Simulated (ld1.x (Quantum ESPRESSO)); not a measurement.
# Pseudopotential generation for Os: TM, PBE

Task: generate the file, and judge it by its errors in other configurations, its logarithmic derivatives, its ghosts and its cutoff.

Program: ld1.x (Quantum ESPRESSO) 7.5. Reference atom: PBE, scalar-relativistic, spherical and spin-unpolarised. All values are calculated.

**1. Settings**

The settings as typed:

- element: osmium (Os, Z = 76)
- type: norm-conserving Troullier–Martins (Kleinman–Bylander form)
- frozen core: [Xe] 4f14
- valence charge: 8
- reference configuration: 5d6 6s1 6p0 (charge +1)
- partial waves: 6s (bound): rc 1.80 bohr; 5d (bound): rc 2.20 bohr; 6p (bound, empty): rc 2.30 bohr
- local potential: the p channel
- core correction: a·sin(br)/r model core inside 1.85 bohr

The outer shells as boxes (Hund's rule for the drawing; the calculation is spin-unpolarised):

```
[Xe] core
4f [↑↓][↑↓][↑↓][↑↓][↑↓][↑↓][↑↓]
5d [↑↓][↑ ][↑ ][↑ ][↑ ]
6s [↑ ]
6p [  ][  ][  ]
```

An earlier all-electron run gives the scale for the radii.

All-electron outer shells of the reference configuration (PBE, scalar-relativistic, ld1.x):

```json
{"shell": "4f", "level (eV)": "-60.01", "outermost node (bohr)": "–", "outermost maximum (bohr)": "0.40"}
{"shell": "5p", "level (eV)": "-58.92", "outermost node (bohr)": "0.55", "outermost maximum (bohr)": "1.03"}
{"shell": "5d", "level (eV)": "-14.14", "outermost node (bohr)": "0.60", "outermost maximum (bohr)": "1.36"}
{"shell": "6s", "level (eV)": "-13.14", "outermost node (bohr)": "1.20", "outermost maximum (bohr)": "2.39"}
{"shell": "6p", "level (eV)": "-7.10", "outermost node (bohr)": "1.42", "outermost maximum (bohr)": "3.14"}
```

**2. Generation**

Os.in reads:

```
 &input
   title='Os', zed=76., rel=1, dft='PBE', iswitch=3,
   config='[Xe] 4f14 5d6 6s1 6p0',
   nld=3, rlderiv=2.50, eminld=-3.0, emaxld=5.0, deld=0.02
 /
 &inputp
   pseudotype=2, tm=.true., lloc=1,
   nlcc=.true., rcore=1.85,
   file_pseudopw='Os.UPF', file_wfcaegen='ae.wfc', file_wfcncgen='nc.wfc', file_beta='beta', file_chi='chi'
 /
3
6S  1  0   1.00   0.00  1.80  1.80  0.0
5D  3  2   6.00   0.00  2.20  2.20  0.0
6P  2  1   0.00   0.00  2.30  2.30  0.0
 &test
   configts(1)='5d6 6s1 6p0'
 /
```

Command:

```console
$ ld1.x < Os.in > Os.out
```

What the program wrote to Os.out (without the banner and most projector matrices):

```text
     Program LD1 v.7.5
     --------------------------- All-electron run ----------------------------

     Os
     scalar relativistic calculation

     atomic number is 76.00
     dft =PBE   lsd =0 sic =0 latt =0  beta=0.20 tr2=1.0E-14
     Exchange-correlation= PBE
                           (   1   4   3   4   0   0   0)
     mesh =1275 r(mesh) =  98.91557 a.u. xmin = -7.00 dx = 0.01250
     1 Ry =  13.60569312 eV, c = 137.03599908

     n l     nl                  e(Ry)          e(Ha)          e(eV)
     1 0     1S 1( 2.00)     -5430.7402     -2715.3701    -73888.9840
     2 0     2S 1( 2.00)      -946.2882      -473.1441    -12874.9073
     2 1     2P 1( 6.00)      -823.9496      -411.9748    -11210.4049
     3 0     3S 1( 2.00)      -220.6687      -110.3344     -3002.3509
     3 1     3P 1( 6.00)      -184.7539       -92.3770     -2513.7053
     4 0     4S 1( 2.00)       -47.0356       -23.5178      -639.9514
     4 1     4P 1( 6.00)       -35.2584       -17.6292      -479.7144
     3 2     3D 1(10.00)      -144.6672       -72.3336     -1968.2973
     5 0     5S 1( 2.00)        -7.3205        -3.6602       -99.6004
     5 1     5P 1( 6.00)        -4.3304        -2.1652       -58.9175
     4 2     4D 1(10.00)       -20.6452       -10.3226      -280.8925
     4 3     4F 1(14.00)        -4.4107        -2.2053       -60.0103
     5 2     5D 1( 6.00)        -1.0392        -0.5196       -14.1384
     6 0     6S 1( 1.00)        -0.9659        -0.4829       -13.1411
     6 1     6P 1( 0.00)        -0.5217        -0.2609        -7.0988

     final scf error:  9.2E-15 reached in  27 iterations

     Etot =  -34507.012330 Ry,  -17253.506165 Ha, -469491.820349 eV

     Ekin =   38256.155315 Ry,   19128.077657 Ha,  520501.509279 eV
     Encl =  -85486.876875 Ry,  -42743.438438 Ha,-1163108.212810 eV
     Eh   =   13399.622669 Ry,    6699.811334 Ha,  182311.153996 eV
     Exc  =    -675.913438 Ry,    -337.956719 Ha,   -9196.270814 eV

     normalization and overlap integrals

     s(1S/1S) =  1.000000  <r> =   0.0177  <r2> =    0.0004  r(max) =   0.0110
     s(2S/2S) =  1.000000  <r> =   0.0749  <r2> =    0.0066  r(max) =   0.0636
     s(2P/2P) =  1.000000  <r> =   0.0673  <r2> =    0.0055  r(max) =   0.0520
     s(3S/3S) =  1.000000  <r> =   0.1939  <r2> =    0.0430  r(max) =   0.1794
     s(3P/3P) =  1.000000  <r> =   0.1945  <r2> =    0.0439  r(max) =   0.1772
     s(4S/4S) =  1.000000  <r> =   0.4318  <r2> =    0.2104  r(max) =   0.4042
     s(4P/4P) =  1.000000  <r> =   0.4594  <r2> =    0.2400  r(max) =   0.4250
     s(3D/3D) =  1.000000  <r> =   0.1762  <r2> =    0.0364  r(max) =   0.1450
     s(5S/5S) =  1.000000  <r> =   1.0062  <r2> =    1.1368  r(max) =   0.9110
     s(5P/5P) =  1.000000  <r> =   1.1696  <r2> =    1.5493  r(max) =   1.0323
     s(4D/4D) =  1.000000  <r> =   0.4890  <r2> =    0.2767  r(max) =   0.4357
     s(4F/4F) =  1.000000  <r> =   0.5566  <r2> =    0.3823  r(max) =   0.4042
     s(5D/5D) =  1.000000  <r> =   1.7542  <r2> =    3.6577  r(max) =   1.3590
     s(6S/6S) =  1.000000  <r> =   2.7802  <r2> =    8.7366  r(max) =   2.3852
     s(6P/6P) =  1.000000  <r> =   3.7288  <r2> =   15.8062  r(max) =   3.1401

     ------------------------ End of All-electron run ------------------------

     --------------------- Generating NC pseudopotential ---------------------

      Generating local pot.: lloc=1, matching radius rcloc =   2.3000

      Computing core charge for nlcc:

       r > 1.86 : true rho core
       r < 1.86 : rho core = a sin(br)/r    a=   2.10  b=   1.49

      Integrated core pseudo-charge :   3.21

      Wfc   6S  rcut= 1.812  Using Troullier-Martins method

      Wfc   5D  rcut= 2.213  Using Troullier-Martins method

     ------------------- End of pseudopotential generation -------------------

     [... the all-electron block is printed once more ...]


     Computing logarithmic derivative in   2.49188
     Computing logarithmic derivative in   2.49188
     Computing the partial wave expansion
     R is outside the sphere for l=    0 j= 0.00
       no projector for channel:   1
     R is outside the sphere for l=    2 j= 0.00

     ---------------------- Testing the pseudopotential ----------------------

     Os
     scalar relativistic calculation

     atomic number is 76.00   valence charge is  8.00
     dft =PBE   lsd =0 sic =0 latt =0  beta=0.20 tr2=1.0E-14
     mesh =1275 r(mesh) =  98.91557 xmin = -7.00 dx = 0.01250

     n l     nl             e AE (Ry)        e PS (Ry)    De AE-PS (Ry)
     3 2     5D   1( 6.00)       -1.03916       -1.03916        0.00000
     1 0     6S   1( 1.00)       -0.96585       -0.96585       -0.00000
     2 1     6P   1( 0.00)       -0.52175       -0.52175       -0.00000

     eps = 4.3E-16  iter =  4

     Etot =  -34507.012330 Ry,  -17253.506165 Ha, -469491.820349 eV
     Etotps =   -32.289299 Ry,     -16.144649 Ha,    -439.318291 eV

     Ekin =      24.727629 Ry,      12.363814 Ha,     336.436530 eV
     Encl =     -47.545327 Ry,     -23.772663 Ha,    -646.887127 eV
     Ehrt =      23.436139 Ry,      11.718070 Ha,     318.864922 eV
     Ecxc =      -9.307627 Ry,      -4.653813 Ha,    -126.636717 eV
     (Ecc =      -2.616073 Ry,      -1.308036 Ha,     -35.593482 eV)
     Epseu=     -23.600113 Ry,     -11.800057 Ha,    -321.095900 eV

     ---------------------- End of pseudopotential test ----------------------
```

Wall time 2.6 s (1 thread of Neoverse-V1, shared host). This counts the later configuration tests of the new file too.

Partial waves on a coarse radial grid (AE all-electron, PS pseudo):

| r (bohr) | 5d AE | 5d PS | 6s AE | 6s PS |
| --- | --- | --- | --- | --- |
| 0.115 | 0.2497 | 0.0027 | -0.1128 | 0.0673 |
| 0.230 | -0.1028 | 0.0205 | 0.0395 | 0.1267 |
| 0.345 | -0.3683 | 0.0649 | 0.2126 | 0.1716 |
| 0.460 | -0.2980 | 0.1412 | 0.0692 | 0.1984 |
| 0.575 | -0.0611 | 0.2464 | -0.1512 | 0.2075 |
| 0.690 | 0.2021 | 0.3706 | -0.2971 | 0.2038 |
| 0.805 | 0.4280 | 0.4995 | -0.3371 | 0.1946 |
| 0.920 | 0.5979 | 0.6178 | -0.2909 | 0.1869 |
| 1.035 | 0.7130 | 0.7134 | -0.1898 | 0.1867 |
| 1.150 | 0.7817 | 0.7795 | -0.0614 | 0.1987 |
| 1.265 | 0.8143 | 0.8150 | 0.0742 | 0.2270 |
| 1.380 | 0.8202 | 0.8236 | 0.2040 | 0.2752 |
| 1.495 | 0.8073 | 0.8113 | 0.3208 | 0.3436 |
| 1.610 | 0.7816 | 0.7847 | 0.4211 | 0.4246 |
| 1.725 | 0.7476 | 0.7493 | 0.5039 | 0.5040 |
| 1.840 | 0.7086 | 0.7093 | 0.5694 | 0.5694 |
| 1.955 | 0.6671 | 0.6672 | 0.6190 | 0.6190 |
| 2.070 | 0.6245 | 0.6245 | 0.6543 | 0.6543 |
| 2.185 | 0.5821 | 0.5821 | 0.6771 | 0.6771 |
| 2.300 | 0.5406 | 0.5406 | 0.6891 | 0.6891 |
| 2.415 | 0.5006 | 0.5006 | 0.6919 | 0.6919 |
| 2.530 | 0.4624 | 0.4624 | 0.6871 | 0.6871 |
| 2.645 | 0.4262 | 0.4262 | 0.6760 | 0.6760 |
| 2.760 | 0.3920 | 0.3920 | 0.6600 | 0.6600 |
| 2.875 | 0.3600 | 0.3600 | 0.6400 | 0.6400 |
| 2.990 | 0.3300 | 0.3300 | 0.6170 | 0.6170 |

**3. Transferability test**

Os.test.in reads:

```
 &input
   title='Os', zed=76., rel=1, dft='PBE', iswitch=2,
   config='[Xe] 4f14 5d6 6s1 6p0'
 /
 &test
   file_pseudo='Os.UPF', nconf=8,
   configts(1)='5d6 6s1 6p0',
   configts(2)='5d6 6s2 6p0',
   configts(3)='5d6 6s0 6p0',
   configts(4)='5d5 6s0 6p0',
   configts(5)='5d6 6s0 6p1',
   configts(6)='5d7 6s0 6p0',
   configts(7)='5d5 6s2 6p0',
   configts(8)='5d6 6s0 6p2'
 /
```

Command:

```console
$ ld1.x < Os.test.in > Os.test.out
```

Os.test.out, the pseudopotential blocks:

```text
     ---------------------- Testing the pseudopotential ----------------------

     Os
     scalar relativistic calculation

     atomic number is 76.00   valence charge is  8.00
     dft =PBE   lsd =0 sic =0 latt =0  beta=0.20 tr2=1.0E-14
     mesh =1275 r(mesh) =  98.91557 xmin = -7.00 dx = 0.01250

     n l     nl             e AE (Ry)        e PS (Ry)    De AE-PS (Ry)
     3 2     5D   1( 6.00)       -1.03916       -1.03916        0.00000
     1 0     6S   1( 1.00)       -0.96585       -0.96585       -0.00000
     2 1     6P   1( 0.00)       -0.52175       -0.52175       -0.00000

     eps = 6.4E-16  iter =  4

     Etot =  -34507.012330 Ry,  -17253.506165 Ha, -469491.820349 eV
     Etotps =   -32.289299 Ry,     -16.144649 Ha,    -439.318290 eV

     Ekin =      24.727629 Ry,      12.363814 Ha,     336.436531 eV
     Encl =     -47.545327 Ry,     -23.772663 Ha,    -646.887128 eV
     Ehrt =      23.436140 Ry,      11.718070 Ha,     318.864922 eV
     Ecxc =      -9.307627 Ry,      -4.653814 Ha,    -126.636717 eV
     (Ecc =      -2.616073 Ry,      -1.308036 Ha,     -35.593482 eV)
     Epseu=     -23.600113 Ry,     -11.800057 Ha,    -321.095899 eV

     ---------------------- End of pseudopotential test ----------------------

     ---------------------- Testing the pseudopotential ----------------------

     Os
     [...]
     n l     nl             e AE (Ry)        e PS (Ry)    De AE-PS (Ry)
     3 2     5D   1( 6.00)       -0.45972       -0.45734       -0.00239
     1 0     6S   1( 2.00)       -0.45176       -0.45101       -0.00075
     2 1     6P   1( 0.00)       -0.09329       -0.09329       -0.00000

     eps = 3.4E-15  iter =  9

     Etot =  -34507.716204 Ry,  -17253.858102 Ha, -469501.397053 eV
     Etotps =   -32.992982 Ry,     -16.496491 Ha,    -448.892393 eV
     dEtot_ae =      -0.703875 Ry
     dEtot_ps =      -0.703684 Ry,   Delta E=      -0.000191 Ry

     [...]
     ---------------------- End of pseudopotential test ----------------------

     ---------------------- Testing the pseudopotential ----------------------

     Os
     [...]
     n l     nl             e AE (Ry)        e PS (Ry)    De AE-PS (Ry)
     3 2     5D   1( 6.00)       -1.68483       -1.68943        0.00460
     1 0     6S   1( 0.00)       -1.52855       -1.52988        0.00133
     2 1     6P   1( 0.00)       -1.01023       -1.01226        0.00203

     eps = 5.7E-16  iter =  7

     Etot =  -34505.769134 Ry,  -17252.884567 Ha, -469474.905810 eV
     Etotps =   -31.045031 Ry,     -15.522515 Ha,    -422.389162 eV
     dEtot_ae =       1.243196 Ry
     dEtot_ps =       1.244268 Ry,   Delta E=      -0.001072 Ry

     [...]
     ---------------------- End of pseudopotential test ----------------------

     ---------------------- Testing the pseudopotential ----------------------

     Os
     [...]
     n l     nl             e AE (Ry)        e PS (Ry)    De AE-PS (Ry)
     3 2     5D   1( 5.00)       -2.57129       -2.60098        0.02968  !
     1 0     6S   1( 0.00)       -2.23706       -2.24428        0.00722  !
     2 1     6P   1( 0.00)       -1.62213       -1.63957        0.01744  !

     eps = 8.4E-16  iter =  7

     Etot =  -34503.648948 Ry,  -17251.824474 Ha, -469446.059215 eV
     Etotps =   -28.907970 Ry,     -14.453985 Ha,    -393.312971 eV
     dEtot_ae =       3.363381 Ry
     dEtot_ps =       3.381329 Ry,   Delta E=      -0.017947 Ry

     [...]
     ---------------------- End of pseudopotential test ----------------------

     ---------------------- Testing the pseudopotential ----------------------

     Os
     [...]
     n l     nl             e AE (Ry)        e PS (Ry)    De AE-PS (Ry)
     3 2     5D   1( 6.00)       -1.14365       -1.14695        0.00329
     1 0     6S   1( 0.00)       -1.03971       -1.03959       -0.00012
     2 1     6P   1( 1.00)       -0.58007       -0.57982       -0.00025

     eps = 1.3E-16  iter = 10

     Etot =  -34506.560705 Ry,  -17253.280353 Ha, -469485.675687 eV
     Etotps =   -31.837474 Ry,     -15.918737 Ha,    -433.170899 eV
     dEtot_ae =       0.451624 Ry
     dEtot_ps =       0.451825 Ry,   Delta E=      -0.000201 Ry

     [...]
     ---------------------- End of pseudopotential test ----------------------

     ---------------------- Testing the pseudopotential ----------------------

     Os
     [...]
     n l     nl             e AE (Ry)        e PS (Ry)    De AE-PS (Ry)
     3 2     5D   1( 7.00)       -0.89997       -0.89049       -0.00948  !
     1 0     6S   1( 0.00)       -0.89341       -0.89184       -0.00157
     2 1     6P   1( 0.00)       -0.47819       -0.48025        0.00206

     eps = 3.0E-15  iter = 11

     Etot =  -34507.051868 Ry,  -17253.525934 Ha, -469492.358302 eV
     Etotps =   -32.324273 Ry,     -16.162137 Ha,    -439.794141 eV
     dEtot_ae =      -0.039539 Ry
     dEtot_ps =      -0.034974 Ry,   Delta E=      -0.004564 Ry

     [...]
     ---------------------- End of pseudopotential test ----------------------

     ---------------------- Testing the pseudopotential ----------------------

     Os
     [...]
     n l     nl             e AE (Ry)        e PS (Ry)    De AE-PS (Ry)
     3 2     5D   1( 5.00)       -1.19014       -1.20534        0.01520  !
     1 0     6S   1( 2.00)       -1.04202       -1.04535        0.00333
     2 1     6P   1( 0.00)       -0.56681       -0.56663       -0.00019

     eps = 3.7E-15  iter = 10

     Etot =  -34506.901985 Ry,  -17253.450992 Ha, -469490.319032 eV
     Etotps =   -32.173618 Ry,     -16.086809 Ha,    -437.744376 eV
     dEtot_ae =       0.110345 Ry
     dEtot_ps =       0.115681 Ry,   Delta E=      -0.005336 Ry

     [...]
     ---------------------- End of pseudopotential test ----------------------

     ---------------------- Testing the pseudopotential ----------------------

     Os
     [...]
     n l     nl             e AE (Ry)        e PS (Ry)    De AE-PS (Ry)
     3 2     5D   1( 6.00)       -0.68651       -0.69150        0.00499
     1 0     6S   1( 0.00)       -0.61347       -0.61375        0.00028
     2 1     6P   1( 2.00)       -0.20604       -0.20585       -0.00018

     eps = 9.8E-15  iter = 15

     Etot =  -34506.947840 Ry,  -17253.473920 Ha, -469490.942921 eV
     Etotps =   -32.224472 Ry,     -16.112236 Ha,    -438.436276 eV
     dEtot_ae =       0.064490 Ry
     dEtot_ps =       0.064827 Ry,   Delta E=      -0.000337 Ry

     [...]
     ---------------------- End of pseudopotential test ----------------------
```

Excitation and ionisation energies from 5d6 6s1 6p0, with the error of the potential. The frozen-core shift comes from a second all-electron run, not shown, with the core orbitals held at their reference shape; it is that run's ΔE less the relaxed one.

```tsv
valence configuration	charge	ΔE all-electron (eV)	error AE − PS (meV)	frozen-core shift (meV)
5d6 6s2 6p0	0	-9.577	-2.6	-2.1
5d6 6s0 6p0	+2	16.915	-15	+8.5
5d5 6s0 6p0	+3	45.761	-244	+124
5d6 6s0 6p1	+1	6.145	-2.7	+2.1
5d7 6s0 6p0	+1	-0.538	-62	+35
5d5 6s2 6p0	+1	1.501	-73	+35
5d6 6s0 6p2	0	0.877	-4.6	+0.2
```

**4. Does it scatter like the atom?**

Taken from the files of the generation run. The phase is arctan(r·u′/u) with u = r·R, unwrapped, with energies in Ry. A pole is an energy at which the radial function vanishes at the test radius. The pseudo phase is shifted by a multiple of π to meet the all-electron one at the reference energy. Levels narrower than the energy grid can be missing from the poles. The last column is the largest difference on the grid between −1 and +1 Ry.

| channel | radius (bohr) | reference (Ry) | poles AE | poles PS | window around the reference with phases within 0.05 rad (Ry) | largest difference near zero (rad) |
| --- | --- | --- | --- | --- | --- | --- |
| s | 2.49 | -0.97 | 1.82 | 2.48 | below 2.6 | 0.029 |
| p | 2.49 | -0.52 | 3.71 | 1.47 | below 0.0 | 0.252 |
| d | 2.49 | -1.04 | -0.45 | -0.40 | below 0.5 | 0.073 |

Phases (rad) along the scan:

| E (Ry) | p AE | p PS | d AE | d PS |
| --- | --- | --- | --- | --- |
| -3.00 | 1.331 | 1.298 | 1.284 | 1.295 |
| -2.52 | 1.294 | 1.268 | 1.232 | 1.246 |
| -2.04 | 1.247 | 1.227 | 1.126 | 1.147 |
| -1.56 | 1.181 | 1.166 | 0.774 | 0.810 |
| -1.08 | 1.077 | 1.069 | -0.941 | -0.940 |
| -0.60 | 0.881 | 0.880 | -1.512 | -1.499 |
| -0.12 | 0.444 | 0.416 | -1.661 | -1.634 |
| 0.36 | -0.377 | -0.582 | -1.749 | -1.705 |
| 0.84 | -0.974 | -1.225 | -1.831 | -1.758 |
| 1.32 | -1.236 | -1.506 | -1.936 | -1.810 |
| 1.80 | -1.367 | -1.717 | -2.108 | -1.868 |
| 2.28 | -1.445 | -2.053 | -2.479 | -1.945 |
| 2.76 | -1.499 | -3.131 | -3.302 | -2.059 |
| 3.24 | -1.539 | -4.116 | -4.023 | -2.250 |
| 3.72 | -1.571 | -4.389 | -4.326 | -2.616 |
| 4.20 | -1.600 | -4.505 | -4.468 | -3.252 |
| 4.68 | -1.626 | -4.571 | -4.550 | -3.847 |

**5. Plane-wave convergence, by spherical Bessel functions**

A separate test, outside the generator: the pseudo-atom's Hamiltonian at the reference potential is diagonalised in spherical Bessel functions j_l(qr) that vanish at 20 bohr, with q² up to the cutoff.

All-electron valence levels (Ry): 6s -0.9658, 5d -1.0392, 6p -0.5218. The lowest levels of each channel (Ry) by cutoff; the last column sums, over occupied levels, occupation times the distance from the level at 400 Ry. A positive value at high cutoff is not a bound level.

| cutoff (Ry) | s #1 | s #2 | d #1 | p #1 | f #1 | Σ f·Δε (mRy) |
| --- | --- | --- | --- | --- | --- | --- |
| 8 | -5.8247 | -0.8819 | -0.4010 | -0.5028 | -0.0563 | 3913.0 |
| 12 | -6.3281 | -0.9095 | -0.6565 | -0.5079 | -0.0563 | 2352.4 |
| 21 | -6.6663 | -0.9591 | -0.9913 | -0.5211 | -0.0563 | 294.2 |
| 30 | -6.7969 | -0.9630 | -1.0347 | -0.5215 | -0.0563 | 29.8 |
| 35 | -6.8137 | -0.9635 | -1.0385 | -0.5216 | -0.0563 | 6.2 |
| 40 | -6.8567 | -0.9642 | -1.0391 | -0.5216 | -0.0563 | 2.3 |
| 50 | -6.8735 | -0.9644 | -1.0391 | -0.5217 | -0.0563 | 1.9 |
| 70 | -6.9291 | -0.9653 | -1.0392 | -0.5217 | -0.0563 | 0.6 |
| 90 | -6.9361 | -0.9655 | -1.0392 | -0.5217 | -0.0563 | 0.4 |
| 400 | -6.9486 | -0.9658 | -1.0392 | -0.5218 | -0.0563 | 0.0 |

The sum stays within 10 mRy from 35 Ry and within 1 mRy from 70 Ry. The sum leaves out empty levels, which can need more. Ghost test: ghost state, bound below the all-electron valence or empty levels of the same l: s at -94.5 eV.

**6. Results**

| quantity | value |
| --- | --- |
| cutoffs for 10 and 1 mRy, occupied levels | 35 Ry and 70 Ry |
| bound ghosts | s at -94.54 eV |
| largest test error (AE − PS) | -244 meV, for 5d5 6s0 6p0 |
| largest phase difference near zero energy, channels read | 0.252 rad |

A bound ghost (s) makes it unfit for use: electrons can fall into a state that the atom doesn't have. Close by lies the frozen 5s level (-99.6 eV). By total energies transferability is poor: the largest error is 244 meV on 45.8 eV, for 5d5 6s0 6p0. That test lies far up in energy; among those under 40 eV, nearer to bonding, the largest error is 73 meV. The potential is soft on the atom at that tolerance: the looser tolerance needs 35 Ry. The slowest occupied level is 6s: taken alone it needs 70 Ry to come within 1 mRy, against 35 Ry for 5d. Near zero energy the largest phase difference among the channels read is 0.25 rad, in the p channel. In the p channel the atom's pole at 3.71 Ry sits lower, at 1.47 Ry, in the pseudo curve. These are tests on the free atom; a crystal test is still owed.
